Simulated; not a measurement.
# IrO: magnetic order and moments

This session on IrO sets out to find which magnetic order is lowest.

Computed with an electronic-structure code (DFT PBEsol, scalar-relativistic, plane waves, PAW for the base; runs at other levels say so in their headings and inputs, unless a step's input says otherwise).

3 further runs of the same task are left out: 1 for a known fault of the program, 2 set aside as unsound or not needed.

**1. The system as given**

The structure is cubic, space group Pm-3m (No. 221). Conventional cell: a = 2.773 Å, b = 2.773 Å, c = 2.773 Å, α = 90.00°, β = 90.00°, γ = 90.00°. Ir (site symmetry m-3m) is surrounded by 8 O at 2.40 Å. Around O (site symmetry m-3m) lie 8 Ir at 2.40 Å.

Coordinates:

```cif
data_structure
_symmetry_space_group_name_H-M 'P 1'
_symmetry_Int_Tables_number 1
_cell_length_a 2.7726
_cell_length_b 2.7726
_cell_length_c 2.7726
_cell_angle_alpha 90.000
_cell_angle_beta 90.000
_cell_angle_gamma 90.000
_cell_volume 21.31
loop_
_atom_site_label
_atom_site_type_symbol
_atom_site_fract_x
_atom_site_fract_y
_atom_site_fract_z
_atom_site_occupancy
Ir1 Ir 0.00000 0.00000 0.00000 1
O1 O 0.50000 0.50000 0.50000 1
```

This cell was relaxed beforehand with the same method: volume 10.66 Å³/atom, gap on the mesh none (metal).

This is a hypothetical structure, made by putting the elements on a prototype's sites.

**2. Start: large parallel starting moments**

input.yaml

```yaml
crystal:
  lattice:
    - [2.7725764476, 0.0, 0.0]
    - [0.0, 2.7725764476, 0.0]
    - [0.0, 0.0, 2.7725764476]
  atoms:
    - { symbol: Ir, position: [0.0, 0.0, 0.0], spin: 2.5 }
    - { symbol: O, position: [0.5, 0.5, 0.5] }
basis:
  ecutwfc: 420
kpoints:
  mp_grid: { grid: [16, 16, 16] }
hamiltonian:
  xc: pbesol
scf:
  occupations: { method: gaussian, width: 0.1 }
  lower_state_search: "off"
output:
  forces: true
  stress: true
  eigenvalues: true
  populations: true
magnetization:
  spin_polarized: true
```

Launch:

```sh
dft run input.yaml --threads 1 --pin off --max-ram 2560MiB --backend cpu --events-out ev --progress --plain --runs-dir out
```

What it wrote, shortened:

```text
Warning: RAYON_NUM_THREADS=1 ignored (pool sized by the plan → 1); use --threads N
[...]
Pseudopotentials: kind: paw
Pseudopotential: Ir, paw, valence charge 17, recommended cutoff 420 eV (normal), Ir.paw
Pseudopotential: O, paw, valence charge 6, recommended cutoff 420 eV (normal), O.paw
Functional definition: PBEsol
[...]
Crystal: 2 atoms, lattice volume = 21.313 Å³
Basis set: ecut = 420 eV, 437 PW (Γ), exchange–correlation on 40×40×40 points (8 copies of the dense FFT grid, shifted against one another)
Bands: 17, of which v1, the nominal top of the filled ones, is band 12 counted from 1 (11 counted from 0)
Symmetry: 48 space group operations
Space group: Pm-3m (ITA 221), of the structure as read, at distance tolerance 2.8e-5 Å
Magnetic group: BNS 221.92 (UNI 1594), of the structure as read, at distance tolerance 2.8e-5 Å
k-points: 165 of 4096
[...]
WARN: the starting moments were not kept: the SCF closed with an absolute magnetisation of 8.8e-6 μB, where they sum to 2.5 μB in size (1 site). That is at most 0.1 of that sum. Measured as dr2_m measures the in/out step, that magnetisation stands 2.6e-11 eV from none, at or under the [...]
Free energy (F): -12355.355056 eV
[...]
E sigma→0 (E₀):  -12355.349079 eV
Entropy (-TS):   -0.011954 eV (-5.977 meV/atom)
Fermi energy:    19.948398 eV
[...]
--- Forces (eV/Å), atoms counted from 1 ---
  atom   1  Ir    -0.00000000    -0.00000000    -0.00000000
  atom   2  O      0.00000000     0.00000000     0.00000000
[...]
--- Stress (GPa, compression-positive) ---
       -0.002520       0.000000       0.000000
        0.000000      -0.002520       0.000000
        0.000000       0.000000      -0.002520
  P = ⅓ Tr σ = -0.0025 GPa (-0.025 kbar)
--- Band table (eV; the first three rows and the last of 330) ---
  k-point 0 ↑: bands = ["-72.4468", "-29.1688", "-29.1688", "-29.1688", "-0.9420", "14.4176", "14.4176", "15.8700", "15.8700", "15.8700", "17.6249", "19.7225", "19.7225", "19.7225", "37.4789", "37.4789", "38.1123"]
[...]
--- Löwdin populations: 2 sites ---
  site symbol       q [e]    m [muB]
     0     Ir     16.2474    -0.0000
     1      O      6.6294    -0.0000
  spilling = 0.005356 (of n_electrons = 23.000000)
```

Wall time 11 s (1 thread of Intel Xeon Platinum 8375C at 2.90GHz (Ice Lake), shared host); peak memory 0.42 GiB.

This run gives -6177.6745 eV/atom at zero smearing, pressure 0.00 GPa and no gap on the mesh. The moments have vanished. The log warns that the starting moments were lost.

**3. Magnetic start: antiferromagnetic, doubled cell, propagation vector (0, 0, 1/2)**

input.yaml

```yaml
crystal:
  lattice:
    - [2.7725764476, 0.0, 0.0]
    - [0.0, 2.7725764476, 0.0]
    - [0.0, 0.0, 5.5451528953]
  atoms:
    - { symbol: Ir, position: [1.0, 1.0, 0.0], spin: 1.0 }
    - { symbol: O, position: [0.5, 0.5, 0.25] }
    - { symbol: Ir, position: [1.0, 1.0, 0.5], spin: -1.0 }
    - { symbol: O, position: [0.5, 0.5, 0.75] }
basis:
  ecutwfc: 420
kpoints:
  mp_grid: { grid: [16, 16, 8] }
hamiltonian:
  xc: pbesol
scf:
  occupations: { method: gaussian, width: 0.1 }
  lower_state_search: "off"
output:
  forces: true
  stress: true
  eigenvalues: true
  populations: true
magnetization:
  spin_polarized: true
```

Launch:

```sh
dft run input.yaml --threads 1 --pin off --max-ram 2560MiB --backend cpu --events-out ev --progress --plain --runs-dir out
```

What it wrote, shortened:

```text
Warning: RAYON_NUM_THREADS=1 ignored (pool sized by the plan → 1); use --threads N
[...]
Pseudopotentials: kind: paw
Pseudopotential: Ir, paw, valence charge 17, recommended cutoff 420 eV (normal), Ir.paw
Pseudopotential: O, paw, valence charge 6, recommended cutoff 420 eV (normal), O.paw
Functional definition: PBEsol
[...]
Crystal: 4 atoms, lattice volume = 42.627 Å³
Basis set: ecut = 420 eV, 855 PW (Γ), exchange–correlation on 40×40×80 points (8 copies of the dense FFT grid, shifted against one another)
[...]
WARN: the starting moments were not kept: the SCF closed with an absolute magnetisation of 3.8e-5 μB, where they sum to 2 μB in size (2 sites). That is at most 0.1 of that sum. Measured as dr2_m measures the in/out step, that magnetisation stands 3.2e-10 eV from none, at or under the [...]
  atom   3  Ir     0.00000000     0.00000000     0.00000000
  atom   4  O      0.00000000    -0.00000000     0.00000000
[...]
--- Stress (GPa, compression-positive) ---
       -0.002434       0.000000       0.000000
        0.000000      -0.002434       0.000000
        0.000000       0.000000      -0.002547
  P = ⅓ Tr σ = -0.0025 GPa (-0.025 kbar)
--- Band table (eV; the first three rows and the last of 450) ---
[...]
--- Löwdin populations: 4 sites ---
  site symbol       q [e]    m [muB]
     0     Ir     16.2474     0.0000
     1      O      6.6294     0.0000
     2     Ir     16.2474    -0.0000
     3      O      6.6294     0.0000
  spilling = 0.005356 (of n_electrons = 46.000000)
```

Wall time 26 s (1 thread of Intel Xeon Platinum 8375C at 2.90GHz (Ice Lake), shared host); peak memory 0.61 GiB.

Read-out: -6177.6745 eV/atom at zero smearing, pressure 0.00 GPa and no gap on the mesh. The moments have vanished. The log warns that the starting moments were lost.

**4. The magnetic starts in order of energy**

All runs keep the base geometry. A propagation vector, in units of the reciprocal vectors, doubles the cell. Energies are extrapolated to zero smearing. The moments by site are integrated in spheres around the atoms, sized by the neighbour distance.

| start | ends | energy above the lowest (meV/atom) | site moments (μB) | gap on the mesh (eV) | pressure (GPa) | CPU time |
| --- | --- | --- | --- | --- | --- | --- |
| no spin | non-magnetic (imposed) | 0.00 | none | metal | 0.0 | 13 s |
| large parallel starting moments | non-magnetic | 0.00 | none over 0.05 | metal | 0.0 | 11 s |
| antiferromagnetic, doubled cell, propagation vector (0, 0, 1/2) | non-magnetic | 0.00 | none over 0.05 | metal | 0.0 | 26 s |

(Continued in part 2 of 3.)
